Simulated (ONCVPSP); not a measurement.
# Lu: an ONCV potential and its near relatives, part 2 of 2

Aim: generate and test one potential in full, then change a few of its settings and see what happens to hardness, ghosts and transferability.

ONCVPSP 4.0.1; first potential PBE, fully relativistic. Earlier steps stand in the parts before.

## (5) Convergence and ghost test

Read off the output, the cutoffs (Ha) at which the residual kinetic energy of the hardest occupied pseudo-wave falls to 1 and 0.1 mHa per electron: 184 Ha and 201 Ha.

The program's own ghost test: GHOST(-) flagged for s at -1319.1 eV, p3/2 at -446.9 eV, p1/2 at -384.3 eV; GHOST(+) flagged for s at 171.2 eV.

Cutoff (Ha) at which the first wave of each channel reaches a given error (Ha per electron):

```
  error     s     p      d      f
1.0e-02  18.4   6.6  122.4  161.6
3.2e-03  21.2   7.7  135.3  173.1
1.0e-03  23.5  13.2  147.1  183.5
3.2e-04  25.6  15.9  157.8  192.6
1.0e-04  27.6  17.9  167.4  200.7
3.2e-05  29.2  19.4  176.0  207.8
1.0e-05  30.7  20.9  183.9  215.7
```

## (6) Changed: d: rc 0.75 → 0.68 bohr; f: qcut 21.1 → 22.1 1/bohr

Lu.dat

```
# ATOM AND REFERENCE CONFIGURATION
# atsym  z   nc   nv     iexc    psfile
  Lu 71.00    8    5        4      upf
#
#   n    l    f
    1    0    2.00
    2    0    2.00
    2    1    6.00
    3    0    2.00
    3    1    6.00
    3    2   10.00
    4    0    2.00
    4    1    6.00
    4    2   10.00
    4    3   14.00
    5    0    2.00
    5    1    6.00
    5    2    1.00
#
# PSEUDOPOTENTIAL AND OPTIMIZATION
# lmax
    3
#
#   l,   rc,      ep,       ncon, nbas, qcut
    0    1.60    0.00    3    7    8.40
    1    1.90    0.00    4    7    6.60
    2    0.68    0.00    5    9   21.50
    3    0.85    0.00    4    9   22.10
#
# LOCAL POTENTIAL
# lloc, lpopt,  rc(5),   dvloc0
    4    5    0.55    2.00
#
# VANDERBILT-KLEINMAN-BYLANDER PROJECTORs
# l, nproj, debl
    0    2    1.80
    1    2    3.00
    2    2    3.30
    3    3    3.40
#
# MODEL CORE CHARGE
# icmod, fcfact, rcfact
    3    3.25    1.20
#
# LOG DERIVATIVE ANALYSIS
# epsh1, epsh2, depsh
   -9.00    5.00    0.04
#
# OUTPUT GRID
# rlmax, drl
    6.00    0.01
#
# TEST CONFIGURATIONS
# ncnf
    4
# nvcnf
#   n    l    f
    6
    4    2   10.00
    4    3   14.00
    5    0    2.00
    5    1    6.00
    5    2    1.00
    6    0    2.00
#
    6
    4    2   10.00
    4    3   14.00
    5    0    2.00
    5    1    6.00
    5    2    1.00
    6    0    1.00
#
    5
    4    2   10.00
    4    3   14.00
    5    0    2.00
    5    1    6.00
    5    2    0.00
#
    7
    4    2   10.00
    4    3   14.00
    5    0    2.00
    5    1    6.00
    5    2    0.00
    6    0    2.00
    6    1    1.00
#
```

Run with:

```sh
$ oncvpspr.x < Lu.dat > Lu.out
```

The output, Lu.out (without the consistency checks and plot data):

```text
ONCVPSP  (Optimized Norm-Conservinng Vanderbilt PSeudopotential)
relativistic version 4.0.1

[... all-electron levels as in step 2 ...]

Begin loop to  construct optimized pseudo wave functions
and semi-local pseudopoentials for all angular momenta

WARNING wellstate: negative energy specified for n= 6 l=  0
WARNING scattering state with energy  0.25000000
WARNING will be used for the first projector

   Wellstate for l =  0  n =  7 kap= -1
     eigenvalue =   0.2500
     asymptotic potential =   0.7500
     half-point radius =  4.1096

Calculating optimized projector #   1

 for l=   0

    Fraction of norm inside rc  0.865086
    Optimizing pswf for qcut=   8.39 a_B^-1,  ecut=  35.21 Ha
    Residual kinetic energy error=  4.67D-07 Ha

    Energy error per electron        Cutoff
         Ha          eV             Ha
         0.01000     0.27211       18.44
         0.00100     0.02721       23.47
         0.00010     0.00272       27.56
         0.00001     0.00027       30.73

Calculating optimized projector #   2

 for l=   0

    Fraction of norm inside rc  0.039879
    Optimizing pswf for qcut=   8.39 a_B^-1,  ecut=  35.21 Ha
    Residual kinetic energy error=  1.63D-07 Ha

    Energy error per electron        Cutoff
         Ha          eV             Ha
         0.01000     0.27211       14.92
         0.00100     0.02721       21.11
         0.00010     0.00272       25.88
         0.00001     0.00027       29.68

   Wellstate for l =  1  n =  7 kap= -2
     eigenvalue =   1.3699
     asymptotic potential =   1.8699
     half-point radius =  3.2449

Calculating optimized projector #   1

 for l=   1

    Fraction of norm inside rc  0.840843
    Optimizing pswf for qcut=   6.59 a_B^-1,  ecut=  21.74 Ha
    Residual kinetic energy error=  5.99D-06 Ha

    Energy error per electron        Cutoff
         Ha          eV             Ha
         0.01000     0.27211        6.56
         0.00100     0.02721       13.16
         0.00010     0.00272       17.88
         0.00001     0.00027       20.91

Calculating optimized projector #   2

 for l=   1

    Fraction of norm inside rc  0.079964
    Optimizing pswf for qcut=   6.59 a_B^-1,  ecut=  21.74 Ha
    Residual kinetic energy error=  4.91D-05 Ha

    Energy error per electron        Cutoff
         Ha          eV             Ha
         0.01000     0.27211        6.75
         0.00100     0.02721       15.01
         0.00010     0.00272       20.32
         0.00001     0.00027       41.36

   Wellstate for l =  1  n =  7 kap=  1
     eigenvalue =   1.1160

Calculating optimized projector #   1

 for l=   1

    Fraction of norm inside rc  0.893251
    Optimizing pswf for qcut=   6.59 a_B^-1,  ecut=  21.74 Ha
    Residual kinetic energy error=  2.93D-06 Ha

    Energy error per electron        Cutoff
         Ha          eV             Ha
         0.01000     0.27211        7.98
         0.00100     0.02721       10.06
         0.00010     0.00272       13.42
         0.00001     0.00027       19.63

Calculating optimized projector #   2

 for l=   1

    Fraction of norm inside rc  0.098107
    Optimizing pswf for qcut=   6.59 a_B^-1,  ecut=  21.74 Ha
    Residual kinetic energy error=  4.85D-05 Ha

    Energy error per electron        Cutoff
         Ha          eV             Ha
         0.01000     0.27211        7.48
         0.00100     0.02721        9.90
         0.00010     0.00272       19.99
         0.00001     0.00027       44.37

Calculating optimized projector #   1

 for l=   2

    Fraction of norm inside rc  0.758266
    Optimizing pswf for qcut=  21.52 a_B^-1,  ecut= 231.64 Ha
    Residual kinetic energy error=  5.28D-06 Ha

    Energy error per electron        Cutoff
         Ha          eV             Ha
         0.01000     0.27211      122.27
         0.00100     0.02721      146.98
         0.00010     0.00272      165.52
         0.00001     0.00027      186.08

Calculating optimized projector #   2

 for l=   2

    Fraction of norm inside rc  0.021561
    Optimizing pswf for qcut=  21.52 a_B^-1,  ecut= 231.64 Ha
    Residual kinetic energy error=  5.70D-07 Ha

    Energy error per electron        Cutoff
         Ha          eV             Ha
         0.01000     0.27211       91.55
         0.00100     0.02721      122.89
         0.00010     0.00272      151.40
         0.00001     0.00027      177.00

Calculating optimized projector #   1

 for l=   2

    Fraction of norm inside rc  0.776485
    Optimizing pswf for qcut=  21.52 a_B^-1,  ecut= 231.64 Ha
    Residual kinetic energy error=  4.19D-06 Ha

    Energy error per electron        Cutoff
         Ha          eV             Ha
         0.01000     0.27211      128.05
         0.00100     0.02721      153.45
         0.00010     0.00272      174.15
         0.00001     0.00027      193.19

Calculating optimized projector #   2

 for l=   2

    Fraction of norm inside rc  0.022163
    Optimizing pswf for qcut=  21.52 a_B^-1,  ecut= 231.64 Ha
    Residual kinetic energy error=  4.39D-07 Ha

    Energy error per electron        Cutoff
         Ha          eV             Ha
         0.01000     0.27211       96.47
         0.00100     0.02721      129.00
         0.00010     0.00272      158.24
         0.00001     0.00027      184.55

   Wellstate for l =  3  n =  6 kap= -4
     eigenvalue =   2.5330
     asymptotic potential =   3.0330
     half-point radius =  2.6288

   Wellstate for l =  3  n =  7 kap= -4
     eigenvalue =   5.9330
     asymptotic potential =   6.4330
     half-point radius =  2.3890

Calculating optimized projector #   1

 for l=   3

    Fraction of norm inside rc  0.717208
    Optimizing pswf for qcut=  22.10 a_B^-1,  ecut= 244.11 Ha
    Residual kinetic energy error=  1.26D-06 Ha

    Energy error per electron        Cutoff
         Ha          eV             Ha
         0.01000     0.27211      169.11
         0.00100     0.02721      193.02
         0.00010     0.00272      212.90
         0.00001     0.00027      227.65

Calculating optimized projector #   2

 for l=   3

    Fraction of norm inside rc  0.029162
    Optimizing pswf for qcut=  22.10 a_B^-1,  ecut= 244.11 Ha
    Residual kinetic energy error=  2.47D-07 Ha

    Energy error per electron        Cutoff
         Ha          eV             Ha
         0.01000     0.27211      143.04
         0.00100     0.02721      175.10
         0.00010     0.00272      200.29
         0.00001     0.00027      219.97

Calculating optimized projector #   3

 for l=   3

    Fraction of norm inside rc  0.023425
    Optimizing pswf for qcut=  22.10 a_B^-1,  ecut= 244.11 Ha
    Residual kinetic energy error=  9.47D-07 Ha

    Energy error per electron        Cutoff
         Ha          eV             Ha
         0.01000     0.27211      151.02
         0.00100     0.02721      183.60
         0.00010     0.00272      208.97
         0.00001     0.00027      227.84

   Wellstate for l =  3  n =  6 kap=  3
     eigenvalue =   2.4770

   Wellstate for l =  3  n =  7 kap=  3
     eigenvalue =   5.9289

Calculating optimized projector #   1

 for l=   3

    Fraction of norm inside rc  0.729981
    Optimizing pswf for qcut=  22.10 a_B^-1,  ecut= 244.11 Ha
[... 166 lines left out ...]
   2   2   0.6811404   0.7018213  -0.5636606   0.0002124   1.0014653   1.0008629

   3  -4   0.8549878   0.8809471  -0.8670353  -0.0006482   1.0004033   1.0000973
   3   3   0.8549878   0.8809471  -0.9230442  -0.0002294   1.0004909   0.9999810
   3  -4   0.8549878   0.8809471   2.5329647  -0.0002459   1.0008125   1.0008125
   3   3   0.8549878   0.8809471   2.5289351  -0.0001405   1.0008409   1.0008409
   3  -4   0.8549878   0.8809471   5.9329647   0.0003542   1.0010483   1.0010483
   3   3   0.8549878   0.8809471   5.9290314   0.0004936   1.0010162   1.0010162

Diagnostic tests using Vanderbilt-Kleinman-Bylander pseudopotentials
  relativistic with scalar and spin-orbit non-local projectors

   l  kap   rcore       rmatch      e in        delta e    norm test   slope test

   0  -1   1.6023150   1.6509648  -2.7791494  -0.0000023   1.0001621   1.0001672
   0  -1   1.6023150   1.6509648   0.2500000   0.0000447   1.0004245   1.0004245

   1  -2   1.9058527   1.9637186  -1.6301115  -0.0000193   1.0001070   1.0001071
   1   1   1.9058527   1.9637186  -1.8839952  -0.0000145   1.0001298   1.0001217
   1  -2   1.9058527   1.9637186   1.3698885   0.0000434   1.0002601   1.0002601
   1   1   1.9058527   1.9637186   1.3232999   0.0000408   1.0002299   1.0002299

   2  -3   0.6811404   0.7018213  -7.4316068  -0.0003913   1.0005940   1.0008271
   2   2   0.6811404   0.7018213  -7.7953757   0.0001821   1.0006570   1.0006602
   2  -3   0.6811404   0.7018213  -0.5464988   0.0000777   1.0016975   1.0004665
   2   2   0.6811404   0.7018213  -0.5636606   0.0002111   1.0014238   1.0008596

   3  -4   0.8549878   0.8809471  -0.8670353  -0.0004947   1.0004192   1.0002076
   3   3   0.8549878   0.8809471  -0.9230442  -0.0002173   1.0004851   0.9999822
   3  -4   0.8549878   0.8809471   2.5329647  -0.0002067   1.0008291   1.0008291
   3   3   0.8549878   0.8809471   2.5289351  -0.0001122   1.0008471   1.0008471
   3  -4   0.8549878   0.8809471   5.9329647   0.0003894   1.0010362   1.0010362
   3   3   0.8549878   0.8809471   5.9290314   0.0004450   1.0010290   1.0010290

Ghost test for J = L + 1/2

 Testing for bound ghosts
   n   l    E NL Schr. Eq   E Basis Diag.   E Cutoff

       0                      -48.475551     73.78  WARNING - GHOST(-)
   1   0       -2.779152       -2.779094     73.78

       1                      -16.423569     61.60  WARNING - GHOST(-)
   2   1       -1.630115       -1.630080     61.60

   3   2       -7.431719       -7.431169    956.80
   4   2       -0.546419        0.699085    956.80

   4   3       -0.867684       -0.854852    835.43

 Testing for highly-localized positive-energy ghosts
       l    <radius>/rc     E Basis Diag.   E Cutoff

       0        0.484007        6.290149     73.78  WARNING - GHOST(+)

Ghost test for J = L - 1/2

 Testing for bound ghosts
   n   l    E NL Schr. Eq   E Basis Diag.   E Cutoff

       0                      -48.475551     73.78  WARNING - GHOST(-)
   1   0       -2.779152       -2.779094     73.78

       1                      -14.123109     61.60  WARNING - GHOST(-)
   2   1       -1.883995       -1.883943     61.60

   3   2       -7.794900       -7.794469    956.80
   4   2       -0.563448        0.617615    956.80

   4   3       -0.923274       -0.912045    835.43

 Testing for highly-localized positive-energy ghosts
       l    <radius>/rc     E Basis Diag.   E Cutoff

       0        0.484007        6.290149     73.78  WARNING - GHOST(+)

Test configuration 0

   n   l kap    f        eae           eps        diff
   1   0  -1  2.0000-2321.79832479
   2   0  -1  2.0000 -395.41945319
   2   1  -2  4.0000 -336.32359332
   2   1   1  2.0000 -377.39556427
   3   0  -1  2.0000  -90.02299178
   3   1  -2  4.0000  -73.29901748
   3   1   1  2.0000  -82.05966732
   3   2  -3  6.0000  -57.88892160
   3   2   2  4.0000  -59.80131751
   4   0  -1  2.0000  -18.35293057
   4   1  -2  4.0000  -13.11891088
   4   1   1  2.0000  -15.11178912
   4   2  -3  6.0000   -7.43160684   -7.43171856   -1.12E-04
   4   2   2  4.0000   -7.79537573   -7.79490032    4.75E-04
   4   3  -4  8.0000   -0.86703531   -0.86768354   -6.48E-04
   4   3   3  6.0000   -0.92304425   -0.92327365   -2.29E-04
   5   0  -1  2.0000   -2.77914941   -2.77915167   -2.26E-06
   5   1  -2  4.0000   -1.63011147   -1.63011458   -3.11E-06
   5   1   1  2.0000   -1.88399518   -1.88399479    3.84E-07
   5   2  -3  0.6000   -0.54649880   -0.54641948    7.93E-05
   5   2   2  0.4000   -0.56366059   -0.56344823    2.12E-04

    Total energies and differences
      AE_ref= -1.45803294E+04  AE_tst= -1.45803294E+04  dif=  0.00E+00
      PS_ref= -6.92510614E+02  PS_tst= -6.92510614E+02  dif= -8.98E-12
      PSP excitation error=  8.98E-12

Test configuration 1

psatom_r: WARNING lschvkbb convergence error n,l,kap,iter=   4   2  -3

3
ea(ii),et,emin,emax -8.150511E-02 -7.335460E-02 -7.335460E-02 -7.335460E-02

psatom_r: WARNING lschvkbb convergence error n,l,kap,iter=   3   2  -3

4
ea(ii),et,emin,emax -6.906216E+00 -6.215595E+00 -6.215595E+00 -6.215595E+00

psatom_r: WARNING lschvkbb convergence error n,l,kap,iter=   4   3  -4

4
ea(ii),et,emin,emax -3.420589E-01 -3.078530E-01 -3.078530E-01 -3.078530E-01

psatom_r: WARNING lschvkbb convergence error n,l,kap,iter=   1   0  -1

4
ea(ii),et,emin,emax -2.251923E+00 -2.026731E+00 -2.026731E+00 -2.026731E+00

psatom_r: WARNING lschvkbb convergence error n,l,kap,iter=   2   1  -2

4
ea(ii),et,emin,emax -1.105271E+00 -9.947440E-01 -9.947440E-01 -9.947440E-01

psatom_r: WARNING lschvkbb convergence error n,l,kap,iter=   4   2  -3

4
ea(ii),et,emin,emax -8.150511E-02 -7.335460E-02 -7.335460E-02 -7.335460E-02

psatom_r: WARNING lschvkbb convergence error n,l,kap,iter=   2   0  -1

4
ea(ii),et,emin,emax -1.843837E-01 -1.659453E-01 -1.659453E-01 -1.659453E-01
run_config_r: WARNING for fully non-local PS atom,
 WARNING no output for configuration 2

Test configuration 2

   n   l kap    f        eae           eps        diff
   1   0  -1  2.0000-2321.50221007
   2   0  -1  2.0000 -395.12561701
   2   1  -2  4.0000 -336.02966918
   2   1   1  2.0000 -377.10145659
   3   0  -1  2.0000  -89.73034922
   3   1  -2  4.0000  -73.00637440
   3   1   1  2.0000  -81.76695569
   3   2  -3  6.0000  -57.59622340
   3   2   2  4.0000  -59.50859386
   4   0  -1  2.0000  -18.05994270
   4   1  -2  4.0000  -12.82577308
   4   1   1  2.0000  -14.81877057
   4   2  -3  6.0000   -7.13841718   -7.13893249   -5.15E-04
   4   2   2  4.0000   -7.50221694   -7.50218262    3.43E-05
   4   3  -4  8.0000   -0.57406465   -0.57484067   -7.76E-04
   4   3   3  6.0000   -0.63002560   -0.63039099   -3.65E-04
   5   0  -1  2.0000   -2.48543109   -2.48527115    1.60E-04
   5   1  -2  4.0000   -1.33837792   -1.33831394    6.40E-05
   5   1   1  2.0000   -1.59118080   -1.59109342    8.74E-05
   5   2  -3  0.6000   -0.28352433   -0.28348125    4.31E-05
   5   2   2  0.4000   -0.29800785   -0.29785034    1.58E-04
   6   0  -1  1.0000   -0.37516151   -0.37515526    6.25E-06

    Total energies and differences
      AE_ref= -1.45803294E+04  AE_tst= -1.45808174E+04  dif= -4.88E-01
      PS_ref= -6.92510614E+02  PS_tst= -6.92998601E+02  dif= -4.88E-01
      PSP excitation error= -2.04E-05

Test configuration 3

   n   l kap    f        eae           eps        diff
   1   0  -1  2.0000-2322.23575682
   2   0  -1  2.0000 -395.85833373
   2   1  -2  4.0000 -336.76260331
   2   1   1  2.0000 -377.83463349
   3   0  -1  2.0000  -90.45726864
   3   1  -2  4.0000  -73.73328183
   3   1   1  2.0000  -82.49416244
   3   2  -3  6.0000  -58.32390928
   3   2   2  4.0000  -60.23642306
   4   0  -1  2.0000  -18.78823131
   4   1  -2  4.0000  -13.55500158
   4   1   1  2.0000  -15.54729577
   4   2  -3  6.0000   -7.86853137   -7.86846769    6.37E-05
   4   2   2  4.0000   -8.23208964   -8.23150788    5.82E-04
   4   3  -4  8.0000   -1.30340092   -1.30397526   -5.74E-04
   4   3   3  6.0000   -1.35957279   -1.35974871   -1.76E-04
   5   0  -1  2.0000   -3.21701614   -3.21652309    4.93E-04
   5   1  -2  4.0000   -2.05488152   -2.05456092    3.21E-04
   5   1   1  2.0000   -2.31490133   -2.31427568    6.26E-04
   5   2  -3  0.0000   -0.91255940   -0.91255940    0.00E+00
   5   2   2  0.0000   -0.93415819   -0.93415819    0.00E+00

    Total energies and differences
      AE_ref= -1.45803294E+04  AE_tst= -1.45795964E+04  dif=  7.33E-01
      PS_ref= -6.92510614E+02  PS_tst= -6.91777713E+02  dif=  7.33E-01
      PSP excitation error=  1.75E-04

Test configuration 4

psatom_r: WARNING lschvkbb convergence error n,l,kap,iter=   3   1  -2

4
ea(ii),et,emin,emax -9.239568E-02 -8.315611E-02 -8.315611E-02 -8.315611E-02
run_config_r: WARNING for fully non-local PS atom,
 WARNING no output for configuration 5
```

It took 15 s on 1 thread, shared host.

The projector energies used in the s channel were -2.779, 0.250 Ha; the program set a typed value aside.

2 tests gave no usable energy difference (4d10 4f14 5s2 5p6 5d1 6s2; 4d10 4f14 5s2 5p6 5d0 6s2 6p1).

The tests as a table, with energies relative to 4d10 4f14 5s2 5p6 5d1.

| valence configuration | charge | ΔE all-electron (eV) | error AE − PS (meV) |
| --- | --- | --- | --- |
| 4d10 4f14 5s2 5p6 5d1 6s1 | +1 | -13.279 | -0.6 |
| 4d10 4f14 5s2 5p6 5d0 | +3 | 19.948 | +4.8 |

Compared with the first run, the loose cutoff goes from 184 Ha to 193 Ha, the largest error in the tests that it solved is +4.8 meV (4d10 4f14 5s2 5p6 5d0) and a bound ghost remains (s, p3/2, p1/2).

## (7) Comparison

The summary covers parts 1 to 2.

Cutoffs, loose and tight: the cutoffs (Ha) at which the residual kinetic energy of the hardest occupied pseudo-wave falls to 1 and 0.1 mHa per electron; empty and scattering waves don't count. The number of plane waves in a given cell goes as the cutoff to the power 3/2; it is given for the loose cutoff, relative to the first potential. Test errors are all-electron less pseudo. The phase difference is the largest within 0.5 Ha of zero, over the channels with partial waves.

| change | outcome | cutoff, loose | cutoff, tight | plane waves, relative | bound ghosts | largest test error (meV) | phase difference near zero (rad) |
| --- | --- | --- | --- | --- | --- | --- | --- |
| first potential | generated | 184 Ha | 201 Ha | 1.00 | s, p3/2, p1/2 | +4.7 (2 tests unsolved) | 0.000 |
| d: rc 0.75 → 0.68 bohr; f: qcut 21.1 → 22.1 1/bohr | generated | 193 Ha | 213 Ha | 1.08 | s, p3/2, p1/2 | +4.8 (2 tests unsolved) | 0.000 |

What this shows: The softest is the first potential, at 184 Ha, though it has a bound ghost; the highest cutoff read, 193 Ha, costs 1.1 times the plane waves. 2 of the 2 potentials written have a bound ghost.

The first potential by itself. It has a bound ghost (s, p3/2, p1/2), a state that the atom doesn't have, and that rules the file out. By total energies transferability is very good where solved: the largest error is 4.7 meV on 19.9 eV, for 4d10 4f14 5s2 5p6 5d0. Atomic tests can pass in spite of a ghost, since they solve only for the levels asked.
